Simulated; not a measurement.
# HgTe: how the settings move a single-point run

Aim: see which settings change the result for HgTe, by how much, and at what cost.

Program: an electronic-structure code. Level of theory: reference: DFT, PBE, plane waves, PAW. These are calculated values, not measurements.

4 further runs of the same task are left out: 2 for a known fault of the program, 2 that didn't finish.

## (1) Starting point

Symmetry: F-43m, No. 216, cubic system. The conventional cell has a = 6.578 Å, b = 6.578 Å, c = 6.578 Å, α = 90.00°, β = 90.00°, γ = 90.00°. Hg (site symmetry -43m) is surrounded by 4 Te at 2.85 Å. Around Te (site symmetry -43m) lie 4 Hg at 2.85 Å.

Coordinates:

```xyz
2
Lattice="0.0000 3.2892 3.2892 3.2892 0.0000 3.2892 3.2892 3.2892 0.0000" Properties=species:S:1:pos:R:3 pbc="T T T"
Hg    0.0000    0.0000    0.0000
Te    1.6446    1.6446    1.6446
```

## (2) Baseline

The input, input.yaml:

```yaml
crystal:
  lattice:
    - [0.0, 3.2891578878, 3.2891578878]
    - [3.2891578878, 0.0, 3.2891578878]
    - [3.2891578878, 3.2891578878, 0.0]
  atoms:
    - { symbol: Hg, position: [0.0, 0.0, 0.0] }
    - { symbol: Te, position: [0.25, 0.25, 0.25] }
kpoints:
  mp_grid: { grid: [4, 4, 4] }
hamiltonian:
  xc: pbe
scf:
  occupations: { method: fermi_dirac, width: 0.02 }
  n_extra_bands: 4
output:
  forces: true
  stress: true
  eigenvalues: true
```

Run with:

```
> dft run input.yaml --threads 4 --pin off --max-ram 3686MiB --backend cpu --events-out ev --progress --plain --runs-dir out
```

Excerpt of the output:

```text
[...]
Basis set: ecut = 420 eV, 1411 PW (Γ), exchange–correlation on 64×64×64 points (8 copies of the dense FFT grid, shifted against one another)
[...]
k-points: 8 of 64 (time reversal used)
[...]
SCF iter   1: F=—  HF=-20793.657161 eV  |F-HF|=—  |Δ(HF+E_count)|=         —  Δρ=5.76e-4  dr2=2.64e-4  ethr=1.77e-3  ⟨swp⟩=6.1  Hψ=826  notcnv=0
preconditioner: auto → none  [insulator: Δε(μ)=0.694 eV  Ē_g=10.335 eV  σ=0.020 eV  W_gap=0.67  n_scr=14 (ndim 8)  ℏωp=18.7 eV  f_vac=0.197  D(μ)=1.04/eV (n_scr^D=0)  ε∞_Penn≈4.3]
SCF iter   2: F=—  HF=-20793.657587 eV  |F-HF|=—  |Δ(HF+E_count)|=   4.26e-4  Δρ=3.63e-4  dr2=7.59e-5  ethr=7.34e-7  ⟨swp⟩=3.0  Hψ=474  notcnv=0
[...]
SCF iter   5: F=-20793.657785 eV  HF=-20793.657785 eV  |F-HF|=4.42e-7  |Δ(HF+E_count)|=   2.50e-6  Δρ=1.27e-5  dr2=9.33e-8  ethr=1.62e-9  ⟨swp⟩=2.0  Hψ=249  notcnv=0
SCF iter   6: F=-20793.657786 eV  HF=-20793.657786 eV  |F-HF|=2.31e-9  |Δ(HF+E_count)|=   5.25e-7  Δρ=5.38e-6  dr2=1.68e-8  ethr=2.59e-10  ⟨swp⟩=3.1  Hψ=647  notcnv=0
[...]
SCF converged after 6 iterations
Free energy (F): -20793.657786 eV
[...]
E sigma→0 (E₀):  -20793.657189 eV
[...]
Fermi energy:    7.948659 eV
[...]
  P = ⅓ Tr σ = 1.6260 GPa (16.260 kbar)
[...]
```

Run time: 0.64 s. Hardware: 4 threads of AMD EPYC 7R43 (Zen 3), shared host; peak memory 0.4 GiB.

## (3) Variant: ecutwfc 750

input.yaml, as its differences from that of step 2:

```diff
@@ -19 +19,3 @@
   eigenvalues: true
+basis:
+  ecutwfc: 750
```

Run with:

```
> dft run input.yaml --threads 4 --pin off --max-ram 3686MiB --backend cpu --events-out ev --progress --plain --runs-dir out
```

Standard output:

```text
Warning: RAYON_NUM_THREADS=4 ignored (pool sized by the plan → 4); use --threads N
scf.n_extra_bands = 4 over 18 filled bands (N_el = 36.0): the run solves 22 bands
Engine: dft, x86_64-unknown-linux-gnu
Pseudopotentials: kind: paw
Pseudopotential: Hg, paw, valence charge 20, recommended cutoff 420 eV (normal), Hg.paw
Pseudopotential: Te, paw, valence charge 16, recommended cutoff 420 eV (normal), Te.paw
Functional definition: PBE
  parameter kappa = 0.804
  parameter beta = 0.06672455060314922
  exchange = pbe_x(kappa = kappa, mu = beta*pi^2/3)
  correlation = pbe_c(beta = beta)
Crystal: 2 atoms, lattice volume = 71.168 Å³
Basis set: ecut = 750 eV, 3287 PW (Γ), exchange–correlation on 90×90×90 points (8 copies of the dense FFT grid, shifted against one another)
Bands: 22, of which v1, the nominal top of the filled ones, is band 18 counted from 1 (17 counted from 0)
Symmetry: 24 space group operations
Space group: F-43m (ITA 216), of the structure as read, at distance tolerance 4.1e-5 Å
k-points: 8 of 64 (time reversal used)
Non-local potential: Hg, projectors of the file, l = 0: 3, l = 1: 2, l = 2: 2, l = 3: 1
Non-local potential: Te, projectors of the file, l = 0: 2, l = 1: 2, l = 2: 2, l = 3: 2
PAW form: soft (Blöchl's): semilocal exchange-correlation on the pseudo side does not see the compensation charge
PAW one-centre angular grid: Hg, 590 points (default); XC on 64 Gauss nodes
PAW one-centre angular grid: Te, 590 points (default); XC on 64 Gauss nodes
Initial density: superposition of atomic densities (neutral atoms: chi_scale 0, normalization atom), corrected by the library's trained network
Initial wavefunctions: pseudopotential atomic-orbital guess
Functional: x = pbe(κ = 0.804, μ = 0.2195149727645171), c = pbe(β = 0.06672455060314922)
SCF iter   1: F=—  HF=-20793.660479 eV  |F-HF|=—  |Δ(HF+E_count)|=         —  Δρ=6.84e-4  dr2=2.68e-4  ethr=1.77e-3  ⟨swp⟩=6.2  Hψ=840  notcnv=0
preconditioner: auto → none  [insulator: Δε(μ)=0.694 eV  Ē_g=10.335 eV  σ=0.020 eV  W_gap=0.67  n_scr=14 (ndim 8)  ℏωp=18.7 eV  f_vac=0.198  D(μ)=1.04/eV (n_scr^D=0)  ε∞_Penn≈4.3]
SCF iter   2: F=—  HF=-20793.660805 eV  |F-HF|=—  |Δ(HF+E_count)|=   3.25e-4  Δρ=4.11e-4  dr2=7.01e-5  ethr=7.43e-7  ⟨swp⟩=3.0  Hψ=468  notcnv=0
SCF iter   3: F=—  HF=-20793.660948 eV  |F-HF|=—  |Δ(HF+E_count)|=   1.43e-4  Δρ=1.96e-4  dr2=9.85e-6  ethr=1.95e-7  ⟨swp⟩=2.0  Hψ=255  notcnv=0
SCF iter   4: F=—  HF=-20793.661033 eV  |F-HF|=—  |Δ(HF+E_count)|=   8.54e-5  Δρ=4.42e-5  dr2=6.18e-7  ethr=2.74e-8  ⟨swp⟩=2.1  Hψ=268  notcnv=0
iter 5 did not close the SCF: its close was put off for the readings that it lacked (scf_convergence_deferred on its scf_iter line)
SCF iter   5: F=-20793.661040 eV  HF=-20793.661040 eV  |F-HF|=4.49e-7  |Δ(HF+E_count)|=   6.68e-6  Δρ=1.12e-5  dr2=7.25e-8  ethr=1.72e-9  ⟨swp⟩=2.4  Hψ=252  notcnv=0
SCF iter   6: F=-20793.661040 eV  HF=-20793.661040 eV  |F-HF|=4.85e-9  |Δ(HF+E_count)|=   5.30e-7  Δρ=3.97e-6  dr2=9.03e-9  ethr=2.01e-10  ⟨swp⟩=3.4  Hψ=702  notcnv=0
SCF 1 converged in 6 iterations: F = -20793.661040 eV  dr2 = 9.03e-9
SCF converged after 6 iterations
Free energy (F): -20793.661040 eV
Harris-Foulkes:  -20793.661040 eV  (|F-HF|=4.85e-9)
Internal energy: -20793.659847 eV  (E = F + TS)
E sigma→0 (E₀):  -20793.660443 eV
Entropy (-TS):   -0.001193 eV (-0.597 meV/atom)
Fermi energy:    7.948362 eV
--- Per-component energies (eV) ---
  E_band       = -792.728210
  E_kinetic    = 783.852626
  E_local      = -4918.292384  (includes V_loc(G=0)·N_el)
  E_nonlocal   = -237.827334
  E_hartree    = 2383.217988
  E_xc         = -344.328427
  E_vxc        = -365.906550  (∫ρ·V_xc dr)
  E_paw        = -14606.725017  (= ΣΔE_a)
  E_vpaw       = -820.985526  (= ΣTr[D̂ρ^β])
  E_aug_tail   = 0.000094  (compensation charges beyond the density's cutoff)
  E_ewald      = -3853.557391
  E_smearing   = -0.001193  (= −TS)
  E_closure    = -0.000000  (closes the sum)
  Σ components = -20793.661040   (vs F -20793.661040, Δ=0.00e0)
--- Forces (eV/Å), atoms counted from 1 ---
  atom   1  Hg     0.00000000    -0.00000000     0.00000000
  atom   2  Te    -0.00000000     0.00000000    -0.00000000
  max |Σ_I F_I| component: 1.43e-16 eV/Å
--- Stress (GPa, compression-positive) ---
        1.619234      -0.000000       0.000000
        0.000000       1.619234       0.000000
       -0.000000       0.000000       1.619234
  P = ⅓ Tr σ = 1.6192 GPa (16.192 kbar)
--- Band table (eV; the first three rows and the last of 8) ---
  k-point 0: bands = ["-106.7812", "-55.2359", "-55.2359", "-55.2359", "-28.6092", "-28.6092", "-28.6092", "-28.6030", "-28.6030", "-3.6815", "0.8549", "0.8549", "0.8549", "1.3194", "1.3194", "7.0805", "7.9345", "7.9345", "7.9345", "12.2532", "12.2532", "12.2532"]
  k-point 1: bands = ["-106.7812", "-55.2359", "-55.2359", "-55.2359", "-28.6093", "-28.6091", "-28.6091", "-28.6030", "-28.6030", "-3.4375", "0.9163", "0.9163", "1.0115", "1.3189", "1.3189", "4.6810", "7.4480", "7.4480", "8.7716", "12.8066", "12.8460", "12.8460"]
  k-point 2: bands = ["-106.7812", "-55.2360", "-55.2359", "-55.2359", "-28.6095", "-28.6090", "-28.6090", "-28.6029", "-28.6029", "-3.1710", "0.9641", "0.9641", "1.3381", "1.3381", "1.5958", "2.7795", "7.0467", "7.0467", "8.6340", "13.0209", "13.0209", "14.7515"]
  k-point 7: bands = ["-106.7812", "-55.2360", "-55.2360", "-55.2359", "-28.6094", "-28.6092", "-28.6088", "-28.6030", "-28.6028", "-2.9941", "1.0574", "1.0912", "1.2755", "1.2931", "1.8586", "2.7159", "5.5369", "5.6053", "10.9137", "12.5979", "13.1932", "14.1844"]
```

Run time: 0.97 s. Hardware: 4 threads of AMD EPYC 7R43 (Zen 3), shared host; peak memory 0.47 GiB.

Changing the cutoff moves the energy by -1.6 meV/atom. More plane waves (750 against 420 eV) lower the energy, so the reference carries about that much basis error.

## (4) Changing settings: mp_grid.grid [5, 5, 5]

input.yaml, as its differences from that of step 2:

```diff
@@ -9,3 +9,3 @@
 kpoints:
-  mp_grid: { grid: [4, 4, 4] }
+  mp_grid: { grid: [5, 5, 5] }
 hamiltonian:
```

Run with:

```
> dft run input.yaml --threads 4 --pin off --max-ram 3686MiB --backend cpu --events-out ev --progress --plain --runs-dir out
```

Standard output:

```text
Warning: RAYON_NUM_THREADS=4 ignored (pool sized by the plan → 4); use --threads N
scf.n_extra_bands = 4 over 18 filled bands (N_el = 36.0): the run solves 22 bands
Engine: dft, x86_64-unknown-linux-gnu
Pseudopotentials: kind: paw
Pseudopotential: Hg, paw, valence charge 20, recommended cutoff 420 eV (normal), Hg.paw
Pseudopotential: Te, paw, valence charge 16, recommended cutoff 420 eV (normal), Te.paw
Functional definition: PBE
  parameter kappa = 0.804
  parameter beta = 0.06672455060314922
  exchange = pbe_x(kappa = kappa, mu = beta*pi^2/3)
  correlation = pbe_c(beta = beta)
Crystal: 2 atoms, lattice volume = 71.168 Å³
Basis set: ecut = 420 eV, 1411 PW (Γ), exchange–correlation on 64×64×64 points (8 copies of the dense FFT grid, shifted against one another)
Bands: 22, of which v1, the nominal top of the filled ones, is band 18 counted from 1 (17 counted from 0)
Symmetry: 24 space group operations
Space group: F-43m (ITA 216), of the structure as read, at distance tolerance 4.1e-5 Å
k-points: 10 of 125 (time reversal used)
Non-local potential: Hg, projectors of the file, l = 0: 3, l = 1: 2, l = 2: 2, l = 3: 1
Non-local potential: Te, projectors of the file, l = 0: 2, l = 1: 2, l = 2: 2, l = 3: 2
PAW form: soft (Blöchl's): semilocal exchange-correlation on the pseudo side does not see the compensation charge
PAW one-centre angular grid: Hg, 590 points (default); XC on 64 Gauss nodes
PAW one-centre angular grid: Te, 590 points (default); XC on 64 Gauss nodes
Initial density: superposition of atomic densities (neutral atoms: chi_scale 0, normalization atom), corrected by the library's trained network
Initial wavefunctions: pseudopotential atomic-orbital guess
Functional: x = pbe(κ = 0.804, μ = 0.2195149727645171), c = pbe(β = 0.06672455060314922)
SCF iter   1: F=—  HF=-20793.712013 eV  |F-HF|=—  |Δ(HF+E_count)|=         —  Δρ=8.99e-4  dr2=1.17e-3  ethr=1.77e-3  ⟨swp⟩=6.4  Hψ=1059  notcnv=0
preconditioner: auto → none  [insulator: Δε(μ)=0.730 eV  Ē_g=10.380 eV  σ=0.020 eV  W_gap=0.67  n_scr=14 (ndim 8)  ℏωp=18.7 eV  f_vac=0.197  D(μ)=0.53/eV (n_scr^D=0)  ε∞_Penn≈4.2]
SCF iter   2: F=—  HF=-20793.712243 eV  |F-HF|=—  |Δ(HF+E_count)|=   2.30e-4  Δρ=4.64e-4  dr2=1.62e-4  ethr=3.25e-6  ⟨swp⟩=3.9  Hψ=583  notcnv=0
SCF iter   3: F=—  HF=-20793.712331 eV  |F-HF|=—  |Δ(HF+E_count)|=   8.80e-5  Δρ=1.79e-4  dr2=1.83e-5  ethr=4.49e-7  ⟨swp⟩=2.0  Hψ=326  notcnv=0
SCF iter   4: F=—  HF=-20793.712399 eV  |F-HF|=—  |Δ(HF+E_count)|=   6.82e-5  Δρ=6.57e-5  dr2=2.50e-6  ethr=5.07e-8  ⟨swp⟩=2.0  Hψ=336  notcnv=0
iter 5 did not close the SCF: its close was put off for the readings that it lacked (scf_convergence_deferred on its scf_iter line)
SCF iter   5: F=-20793.712418 eV  HF=-20793.712418 eV  |F-HF|=7.47e-7  |Δ(HF+E_count)|=   1.83e-5  Δρ=1.18e-5  dr2=8.30e-8  ethr=6.94e-9  ⟨swp⟩=2.0  Hψ=311  notcnv=0
SCF iter   6: F=-20793.712418 eV  HF=-20793.712418 eV  |F-HF|=1.80e-9  |Δ(HF+E_count)|=   8.78e-7  Δρ=1.98e-6  dr2=4.14e-9  ethr=2.31e-10  ⟨swp⟩=3.6  Hψ=930  notcnv=0
SCF 1 converged in 6 iterations: F = -20793.712418 eV  dr2 = 4.14e-9
SCF converged after 6 iterations
Free energy (F): -20793.712418 eV
Harris-Foulkes:  -20793.712418 eV  (|F-HF|=1.80e-9)
Internal energy: -20793.711807 eV  (E = F + TS)
E sigma→0 (E₀):  -20793.712113 eV
Entropy (-TS):   -0.000611 eV (-0.306 meV/atom)
Fermi energy:    7.932951 eV
--- Per-component energies (eV) ---
  E_band       = -793.226657
  E_kinetic    = 783.521405
  E_local      = -4917.662654  (includes V_loc(G=0)·N_el)
  E_nonlocal   = -237.734431
  E_hartree    = 2382.706675
  E_xc         = -344.258425
  E_vxc        = -365.817007  (∫ρ·V_xc dr)
  E_paw        = -14606.727696  (= ΣΔE_a)
  E_vpaw       = -820.951268  (= ΣTr[D̂ρ^β])
  E_aug_tail   = 0.000709  (compensation charges beyond the density's cutoff)
  E_ewald      = -3853.557391
  E_smearing   = -0.000611  (= −TS)
  E_closure    = -0.000000  (closes the sum)
  Σ components = -20793.712418   (vs F -20793.712418, Δ=0.00e0)
--- Forces (eV/Å), atoms counted from 1 ---
  atom   1  Hg     0.00000000     0.00000000     0.00000000
  atom   2  Te    -0.00000000     0.00000000    -0.00000000
  max |Σ_I F_I| component: 9.71e-17 eV/Å
--- Stress (GPa, compression-positive) ---
        1.371055       0.000000      -0.000000
       -0.000000       1.371055       0.000000
       -0.000000       0.000000       1.371055
  P = ⅓ Tr σ = 1.3711 GPa (13.711 kbar)
--- Band table (eV; the first three rows and the last of 10) ---
  k-point 0: bands = ["-106.7764", "-55.2333", "-55.2333", "-55.2333", "-28.6444", "-28.6444", "-28.6444", "-28.6384", "-28.6384", "-3.7004", "0.8530", "0.8530", "0.8530", "1.3200", "1.3200", "7.0721", "7.9191", "7.9191", "7.9191", "12.2487", "12.2487", "12.2487"]
  k-point 1: bands = ["-106.7764", "-55.2334", "-55.2333", "-55.2333", "-28.6445", "-28.6444", "-28.6444", "-28.6383", "-28.6383", "-3.5344", "0.8967", "0.8967", "0.9426", "1.3179", "1.3179", "5.2319", "7.5717", "7.5717", "8.7334", "12.4118", "12.7012", "12.7012"]
  k-point 2: bands = ["-106.7764", "-55.2334", "-55.2333", "-55.2333", "-28.6447", "-28.6443", "-28.6443", "-28.6383", "-28.6383", "-3.2437", "0.9549", "0.9549", "1.3330", "1.3330", "1.3797", "3.2158", "7.1051", "7.1051", "8.6607", "13.0110", "13.0110", "14.3415"]
  k-point 9: bands = ["-106.7764", "-55.2334", "-55.2334", "-55.2334", "-28.6447", "-28.6443", "-28.6441", "-28.6383", "-28.6381", "-3.0605", "1.0431", "1.0599", "1.2409", "1.3297", "1.6813", "2.9573", "5.4588", "6.0756", "10.6266", "12.2026", "13.1301", "15.2545"]
```

It took 0.71 s on 4 threads of AMD EPYC 7R43 (Zen 3), shared host; peak memory 0.41 GiB.

Changing the k-point mesh moves the energy by -27.3 meV/atom. The energy is not variational in the mesh, so the sign tells nothing.

## (5) Variant: n_extra_bands 1

input.yaml, as its differences from that of step 2:

```diff
@@ -14,3 +14,3 @@
   occupations: { method: fermi_dirac, width: 0.02 }
-  n_extra_bands: 4
+  n_extra_bands: 1
 output:
```

Run with:

```
> dft run input.yaml --threads 4 --pin off --max-ram 3686MiB --backend cpu --events-out ev --progress --plain --runs-dir out
```

Standard output:

```text
Warning: RAYON_NUM_THREADS=4 ignored (pool sized by the plan → 4); use --threads N
scf.n_extra_bands = 1 over 18 filled bands (N_el = 36.0): the run solves 19 bands
Engine: dft, x86_64-unknown-linux-gnu
Pseudopotentials: kind: paw
Pseudopotential: Hg, paw, valence charge 20, recommended cutoff 420 eV (normal), Hg.paw
Pseudopotential: Te, paw, valence charge 16, recommended cutoff 420 eV (normal), Te.paw
Functional definition: PBE
  parameter kappa = 0.804
  parameter beta = 0.06672455060314922
  exchange = pbe_x(kappa = kappa, mu = beta*pi^2/3)
  correlation = pbe_c(beta = beta)
Crystal: 2 atoms, lattice volume = 71.168 Å³
Basis set: ecut = 420 eV, 1411 PW (Γ), exchange–correlation on 64×64×64 points (8 copies of the dense FFT grid, shifted against one another)
Bands: 19, of which v1, the nominal top of the filled ones, is band 18 counted from 1 (17 counted from 0)
Symmetry: 24 space group operations
Space group: F-43m (ITA 216), of the structure as read, at distance tolerance 4.1e-5 Å
k-points: 8 of 64 (time reversal used)
Non-local potential: Hg, projectors of the file, l = 0: 3, l = 1: 2, l = 2: 2, l = 3: 1
Non-local potential: Te, projectors of the file, l = 0: 2, l = 1: 2, l = 2: 2, l = 3: 2
PAW form: soft (Blöchl's): semilocal exchange-correlation on the pseudo side does not see the compensation charge
PAW one-centre angular grid: Hg, 590 points (default); XC on 64 Gauss nodes
PAW one-centre angular grid: Te, 590 points (default); XC on 64 Gauss nodes
Initial density: superposition of atomic densities (neutral atoms: chi_scale 0, normalization atom), corrected by the library's trained network
Initial wavefunctions: pseudopotential atomic-orbital guess
Functional: x = pbe(κ = 0.804, μ = 0.2195149727645171), c = pbe(β = 0.06672455060314922)
SCF iter   1: F=—  HF=-20793.657098 eV  |F-HF|=—  |Δ(HF+E_count)|=         —  Δρ=5.98e-4  dr2=3.16e-4  ethr=1.77e-3  ⟨swp⟩=6.0  Hψ=686  notcnv=0
preconditioner: auto → none  [insulator: Δε(μ)=0.694 eV  Ē_g=7.712 eV  σ=0.020 eV  W_gap=0.67  n_scr=14 (ndim 8)  ℏωp=18.7 eV  f_vac=0.197  D(μ)=1.04/eV (n_scr^D=0)  ε∞_Penn≈6.9]
SCF iter   2: F=—  HF=-20793.657607 eV  |F-HF|=—  |Δ(HF+E_count)|=   5.09e-4  Δρ=3.87e-4  dr2=9.98e-5  ethr=8.77e-7  ⟨swp⟩=3.0  Hψ=423  notcnv=0
SCF iter   3: F=—  HF=-20793.657669 eV  |F-HF|=—  |Δ(HF+E_count)|=   6.19e-5  Δρ=1.72e-4  dr2=1.00e-5  ethr=2.77e-7  ⟨swp⟩=2.0  Hψ=217  notcnv=0
SCF iter   4: F=—  HF=-20793.657781 eV  |F-HF|=—  |Δ(HF+E_count)|=   1.13e-4  Δρ=3.34e-5  dr2=5.35e-7  ethr=2.78e-8  ⟨swp⟩=2.4  Hψ=228  notcnv=0
SCF iter   5: F=—  HF=-20793.657785 eV  |F-HF|=—  |Δ(HF+E_count)|=   4.08e-6  Δρ=1.54e-5  dr2=1.50e-7  ethr=1.49e-9  ⟨swp⟩=2.1  Hψ=226  notcnv=0
SCF iter   6: F=-20793.657786 eV  HF=-20793.657786 eV  |F-HF|=5.86e-10  |Δ(HF+E_count)|=   2.59e-7  Δρ=2.29e-6  dr2=3.25e-9  ethr=2.78e-10  ⟨swp⟩=5.8  Hψ=640  notcnv=0
SCF 1 converged in 6 iterations: F = -20793.657786 eV  dr2 = 3.25e-9
SCF converged after 6 iterations
Free energy (F): -20793.657786 eV
Harris-Foulkes:  -20793.657786 eV  (|F-HF|=5.86e-10)
Internal energy: -20793.656592 eV  (E = F + TS)
E sigma→0 (E₀):  -20793.657189 eV
Entropy (-TS):   -0.001193 eV (-0.597 meV/atom)
Fermi energy:    7.948675 eV
--- Per-component energies (eV) ---
  E_band       = -792.675368
  E_kinetic    = 783.672699
  E_local      = -4918.256810  (includes V_loc(G=0)·N_el)
  E_nonlocal   = -237.693357
  E_hartree    = 2383.215767
  E_xc         = -344.292128
  E_vxc        = -365.861163  (∫ρ·V_xc dr)
  E_paw        = -14606.746081  (= ΣΔE_a)
  E_vpaw       = -820.965923  (= ΣTr[D̂ρ^β])
  E_aug_tail   = 0.000709  (compensation charges beyond the density's cutoff)
  E_ewald      = -3853.557391
  E_smearing   = -0.001193  (= −TS)
  E_closure    = 0.000000  (closes the sum)
  Σ components = -20793.657786   (vs F -20793.657786, Δ=0.00e0)
--- Forces (eV/Å), atoms counted from 1 ---
  atom   1  Hg     0.00000000    -0.00000000     0.00000000
  atom   2  Te    -0.00000000     0.00000000     0.00000000
  max |Σ_I F_I| component: 1.39e-16 eV/Å
--- Stress (GPa, compression-positive) ---
        1.625958       0.000000      -0.000000
       -0.000000       1.625958       0.000000
       -0.000000       0.000000       1.625958
  P = ⅓ Tr σ = 1.6260 GPa (16.260 kbar)
--- Band table (eV; the first three rows and the last of 8) ---
  k-point 0: bands = ["-106.7760", "-55.2332", "-55.2332", "-55.2332", "-28.6070", "-28.6070", "-28.6070", "-28.6009", "-28.6009", "-3.6813", "0.8551", "0.8551", "0.8551", "1.3197", "1.3197", "7.0805", "7.9348", "7.9348", "7.9348"]
  k-point 1: bands = ["-106.7760", "-55.2332", "-55.2332", "-55.2332", "-28.6071", "-28.6069", "-28.6069", "-28.6008", "-28.6008", "-3.4373", "0.9166", "0.9166", "1.0117", "1.3193", "1.3193", "4.6811", "7.4483", "7.4483", "8.7717"]
  k-point 2: bands = ["-106.7760", "-55.2333", "-55.2332", "-55.2332", "-28.6073", "-28.6068", "-28.6068", "-28.6008", "-28.6008", "-3.1708", "0.9643", "0.9643", "1.3384", "1.3384", "1.5960", "2.7796", "7.0470", "7.0470", "8.6342"]
  k-point 7: bands = ["-106.7760", "-55.2333", "-55.2332", "-55.2332", "-28.6073", "-28.6070", "-28.6066", "-28.6008", "-28.6006", "-2.9939", "1.0577", "1.0914", "1.2758", "1.2934", "1.8590", "2.7159", "5.5372", "5.6055", "10.9139"]
```

Run time: 0.73 s. Hardware: 4 threads of AMD EPYC 7R43 (Zen 3), shared host; peak memory 0.4 GiB.

Energy and cycle count are those of the reference, so the change (band count) left the result and the number of cycles as they were.

(Continued in part 2 of 2.)
